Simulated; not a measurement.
**ThRhGe (BaPtSb type): response to moved atoms and strain**

How does ThRhGe (BaPtSb type) push back when it is distorted? Each run changes the relaxed cell in one way. The cell was built by placing the elements on the sites of a structure type; the runs don't test whether it is the stable form.

Program: an electronic-structure code. Level of theory: DFT LDA, scalar-relativistic, plane waves, PAW. These are calculated values, not measurements.

1 further run of the same task is left out (it didn't finish).

### Step 1. The structure to begin with

The structure is hexagonal, space group P-6m2 (No. 187). The conventional cell has a = 4.348 Å, b = 4.348 Å, c = 3.662 Å, α = 90.00°, β = 90.00°, γ = 120.00°. Th (site symmetry -6m2) is surrounded by 6 Rh at 3.11 Å and 6 Ge at 3.11 Å. Around Rh (site symmetry -6m2) lie 3 Ge at 2.51 Å. Ge (site symmetry -6m2) is surrounded by 3 Rh at 2.51 Å.

Structure file:

```cif
data_structure
_symmetry_space_group_name_H-M 'P-6m2'
_symmetry_Int_Tables_number 187
_cell_length_a 4.3477
_cell_length_b 4.3477
_cell_length_c 3.6621
_cell_angle_alpha 90.000
_cell_angle_beta 90.000
_cell_angle_gamma 120.000
_cell_volume 59.95
loop_
_atom_site_label
_atom_site_type_symbol
_atom_site_symmetry_multiplicity
_atom_site_Wyckoff_symbol
_atom_site_fract_x
_atom_site_fract_y
_atom_site_fract_z
_atom_site_occupancy
Th1 Th 1 a 0.00000 0.00000 0.00000 1
Rh1 Rh 1 f 0.66667 0.33333 0.50000 1
Ge1 Ge 1 d 0.33333 0.66667 0.50000 1
```

An earlier run at LDA left this cell at 19.983 Å³/atom and -0.07 GPa (8×8×8 mesh).

The changes: atom 3 (Ge) moved 0.08 Å along x; strain e3 = +0.03, atoms carried along.

### Step 2. Atom 3 (Ge) moved 0.08 Å along x

File input.yaml:

```yaml
crystal:
  lattice:
    - [4.3476897284, 0.0, 0.0]
    - [-2.1738448642, 3.7652097526, 0.0]
    - [0.0, 0.0, 3.6620729283]
  atoms:
    - { symbol: Th, position: [0.0, 0.0, 0.0] }
    - { symbol: Rh, position: [0.6666666667, 0.3333333333, 0.5] }
    - { symbol: Ge, position: [0.3517339104, 0.6666666667, 0.5] }
basis:
  ecutwfc: 420
  ecutrho_ratio: 4
kpoints:
  mp_grid: { grid: [8, 8, 8] }
hamiltonian:
  xc: lda
scf:
  occupations: { method: gaussian, width: 0.05 }
output:
  forces: true
  stress: true
  eigenvalues: true
  write_density: true
  write_potential: true
  elf: true
  volumetric_format: npy
```

Started as:

```bash
dft run input.yaml --threads 4 --pin off --max-ram 4096MiB --backend cpu --events-out ev --progress --plain --runs-dir out
```

The log of the run, shortened:

```text
Warning: RAYON_NUM_THREADS=4 ignored (pool sized by the plan → 4); use --threads N
[...]
Pseudopotentials: kind: paw
Pseudopotential: Th, paw, valence charge 12, recommended cutoff 420 eV (normal), Th.paw
Pseudopotential: Rh, paw, valence charge 17, recommended cutoff 420 eV (normal), Rh.paw
Pseudopotential: Ge, paw, valence charge 14, recommended cutoff 420 eV (normal), Ge.paw
Functional definition: SPW92
[...]
Crystal: 3 atoms, lattice volume = 59.948 Å³
Basis set: ecut = 420 eV, 1183 PW (Γ)
Bands: 26, of which v1, the nominal top of the filled ones, is band 22 counted from 1 (21 counted from 0)
Symmetry: 2 space group operations
Space group: Pm (ITA 6), of the structure as read, at distance tolerance 3.9e-5 Å
k-points: 170 of 512 (time reversal used)
[...]
SCF iter   1: F=—  HF=-23369.463039 eV  |F-HF|=—  |Δ(HF+E_count)|=         —  Δρ=9.71e-3  dr2=5.07e-2  ethr=1.77e-3  ⟨swp⟩=4.3  Hψ=15697  notcnv=0
[...]
SCF iter   7: F=-23369.454755 eV  HF=-23369.454755 eV  |F-HF|=3.78e-8  |Δ(HF+E_count)|=   1.23e-7  Δρ=8.87e-6  dr2=5.84e-8  ethr=2.33e-10  ⟨swp⟩=9.2  Hψ=32632  notcnv=0
[...]
SCF converged after 7 iterations
Free energy (F): -23369.454755 eV
[...]
E sigma→0 (E₀):  -23369.453250 eV
Entropy (-TS):   -0.003010 eV (-1.003 meV/atom)
Fermi energy:    16.598821 eV
[...]
--- Forces (eV/Å), atoms counted from 1 ---
  atom   1  Th     0.32684790     0.02127702     0.00000000
  atom   2  Rh     0.46131187    -0.07841489     0.00000000
  atom   3  Ge    -0.78814768     0.05713171     0.00000000
[...]
--- Stress (GPa, compression-positive) ---
        0.295269      -0.953756       0.000000
       -0.953756       0.266023       0.000000
        0.000000       0.000000       0.106010
  P = ⅓ Tr σ = 0.2224 GPa (2.224 kbar)
--- Band table (eV; the first three rows and the last of 170) ---
  k-point 0: bands = ["-61.2742", "-29.3291", "-29.2825", "-29.2112", "-22.5802", "-7.4258", "-7.4059", "-7.3974", "-7.3547", "-7.3530", "-0.4464", "-0.4109", "-0.0879", "6.5082", "12.6565", "12.6945", "12.9095", "14.3449", "14.4105", "16.0097", "16.3353", "16.4355", "17.4727", "18.9029", [...]
[...]
```

Wall time 18 s (4 threads of Arm Neoverse N1, shared host); peak memory 0.59 GiB.

Result: volume 19.983 Å³/atom, pressure 0.22 GPa, a metal on this mesh.

Forces on the atoms, as numbers:

```
atom  x (eV/Å)  y (eV/Å)  z (eV/Å)
 Th1     0.327     0.021     0.000
 Rh2     0.461    -0.078     0.000
 Ge3    -0.788     0.057     0.000
```

Density in a lattice plane of the grid's cell (edges 4.35 and 4.35 Å, at 0.500 of the third edge), which holds Rh and Ge.

Ten even steps from '0' (0.11 e/Å³) to '9' (39.23 e/Å³):
```
000000000000000000000000
000000000000000000000000
000000000000000000000000
000000000110000000000000
000000012431000000000000
000000137962000000000000
000000269841000000000000
000000245310000000000000
000000111000000000000000
000000000000000000100000
000000000000000111111000
000000000000001222211000
000000000000012333210000
000000000000012332110000
000000000000112221100000
000000000000011110000000
000000000000000000000000
000000000000000000000000
000000000000000000000000
000000000000000000000000
```
Columns run along the first of these edges and rows up along the second, over one cell in 24 and 20 even steps from the bottom left corner. Atoms in the plane (fractional): Rh at (0.67, 0.33), Ge at (0.35, 0.67).

ELF in the same plane.

Values, 12 rows by 12 columns:
```
0.09 0.15 0.30 0.47 0.49 0.45 0.45 0.48 0.51 0.37 0.18 0.10
0.22 0.30 0.45 0.46 0.37 0.27 0.33 0.43 0.49 0.38 0.26 0.23
0.37 0.46 0.46 0.31 0.09 0.04 0.20 0.43 0.51 0.43 0.40 0.38
0.38 0.49 0.39 0.11 0.01 0.03 0.29 0.47 0.44 0.35 0.34 0.34
0.32 0.46 0.33 0.08 0.04 0.20 0.44 0.38 0.27 0.31 0.32 0.24
0.30 0.46 0.38 0.28 0.33 0.44 0.35 0.28 0.51 0.61 0.52 0.27
0.33 0.50 0.45 0.44 0.47 0.37 0.28 0.62 0.75 0.75 0.62 0.27
0.39 0.49 0.48 0.49 0.42 0.27 0.51 0.75 0.78 0.75 0.52 0.25
0.39 0.33 0.34 0.41 0.35 0.32 0.61 0.75 0.75 0.60 0.34 0.33
0.24 0.16 0.24 0.39 0.35 0.32 0.52 0.62 0.51 0.33 0.33 0.38
0.10 0.10 0.22 0.38 0.34 0.25 0.27 0.27 0.25 0.34 0.39 0.23
0.06 0.09 0.23 0.37 0.39 0.34 0.32 0.36 0.43 0.42 0.26 0.10
```
Columns run along the first of these edges and rows up along the second, over one cell in 12 and 12 even steps from the bottom left corner. Atoms in the plane (fractional): Rh at (0.67, 0.33), Ge at (0.35, 0.67).

Both are smooth fields of the valence electrons: close to the nuclei they are not physical.

Maxima of ELF outside the ion cores: 0.52 beside Ge, off the lines to its neighbours, 1.2 Å from Ge.

### Step 3. Strain e3 = +0.03, atoms carried along

File input.yaml:

```yaml
crystal:
  lattice:
    - [4.3476897284, 0.0, 0.0]
    - [-2.1738448642, 3.7652097526, 0.0]
    - [0.0, 0.0, 3.7719351161]
  atoms:
    - { symbol: Th, position: [0.0, 0.0, 0.0] }
    - { symbol: Rh, position: [0.6666666667, 0.3333333333, 0.5] }
    - { symbol: Ge, position: [0.3333333333, 0.6666666667, 0.5] }
basis:
  ecutwfc: 420
  ecutrho_ratio: 4
kpoints:
  mp_grid: { grid: [8, 8, 8] }
hamiltonian:
  xc: lda
scf:
  occupations: { method: gaussian, width: 0.05 }
output:
  forces: true
  stress: true
  eigenvalues: true
```

Started as:

```bash
dft run input.yaml --threads 4 --pin off --max-ram 4096MiB --backend cpu --events-out ev --progress --plain --runs-dir out
```

The log of the run, shortened:

```text
Warning: RAYON_NUM_THREADS=4 ignored (pool sized by the plan → 4); use --threads N
[...]
[... 5 set-up lines as earlier in the session ...]
[...]
Crystal: 3 atoms, lattice volume = 61.746 Å³
Basis set: ecut = 420 eV, 1195 PW (Γ)
Bands: 26, of which v1, the nominal top of the filled ones, is band 22 counted from 1 (21 counted from 0)
Symmetry: 12 space group operations
Space group: P-6m2 (ITA 187), of the structure as read, at distance tolerance 4.0e-5 Å
k-points: 50 of 512 (time reversal used)
[...]
SCF iter   1: F=—  HF=-23369.468645 eV  |F-HF|=—  |Δ(HF+E_count)|=         —  Δρ=9.22e-3  dr2=4.51e-2  ethr=1.77e-3  ⟨swp⟩=4.3  Hψ=4639  notcnv=0
[...]
SCF iter   7: F=-23369.461746 eV  HF=-23369.461746 eV  |F-HF|=4.00e-8  |Δ(HF+E_count)|=   1.38e-7  Δρ=7.93e-6  dr2=5.04e-8  ethr=2.33e-10  ⟨swp⟩=7.7  Hψ=5975  notcnv=0
[...]
SCF converged after 7 iterations
Free energy (F): -23369.461746 eV
[...]
E sigma→0 (E₀):  -23369.459944 eV
Entropy (-TS):   -0.003603 eV (-1.201 meV/atom)
Fermi energy:    16.060510 eV
[...]
--- Forces (eV/Å), atoms counted from 1 ---
  atom   1  Th    -0.00000000    -0.00000000     0.00000000
  atom   2  Rh    -0.00000000    -0.00000000     0.00000000
  atom   3  Ge     0.00000000     0.00000000     0.00000000
[...]
--- Stress (GPa, compression-positive) ---
       -3.113032       0.000000       0.000000
        0.000000      -3.113032       0.000000
        0.000000       0.000000      -4.071219
  P = ⅓ Tr σ = -3.4324 GPa (-34.324 kbar)
--- Band table (eV; the first three rows and the last of 50) ---
[... band rows left out ...]
[...]
```

Run time: 4.1 s. Hardware: 4 threads of Arm Neoverse N1, shared host; peak memory 0.46 GiB.

This gives: volume 20.582 Å³/atom, pressure -3.43 GPa, a metal on this mesh.

### Step 4. The distortions side by side

| change | change of free energy (meV/atom) | largest force (eV/Å) | largest change of stress (GPa) |
| --- | --- | --- | --- |
| atom 3 (Ge) moved 0.08 Å along x | 10.38 | 0.790 | 0.95 |
| strain e3 = +0.03, atoms carried along | 8.05 | 0.000 | 3.97 |

Moving atom 3 by 0.08 Å meets a restoring force of 0.788 eV/Å along the move, a force constant of about 9.9 eV/Å². The strain e3 = +0.03 changes that stress component by -3.97 GPa (compression positive), a ratio of 132 GPa; that is a secant over a finite strain with the atoms carried along, not the elastic constant. No change lowers the energy by more than 0.5 meV/atom; other distortions weren't tried. Spin–orbit coupling is left out, though the cell holds Th; in elements this heavy it can shift levels and gaps by tenths of an eV.
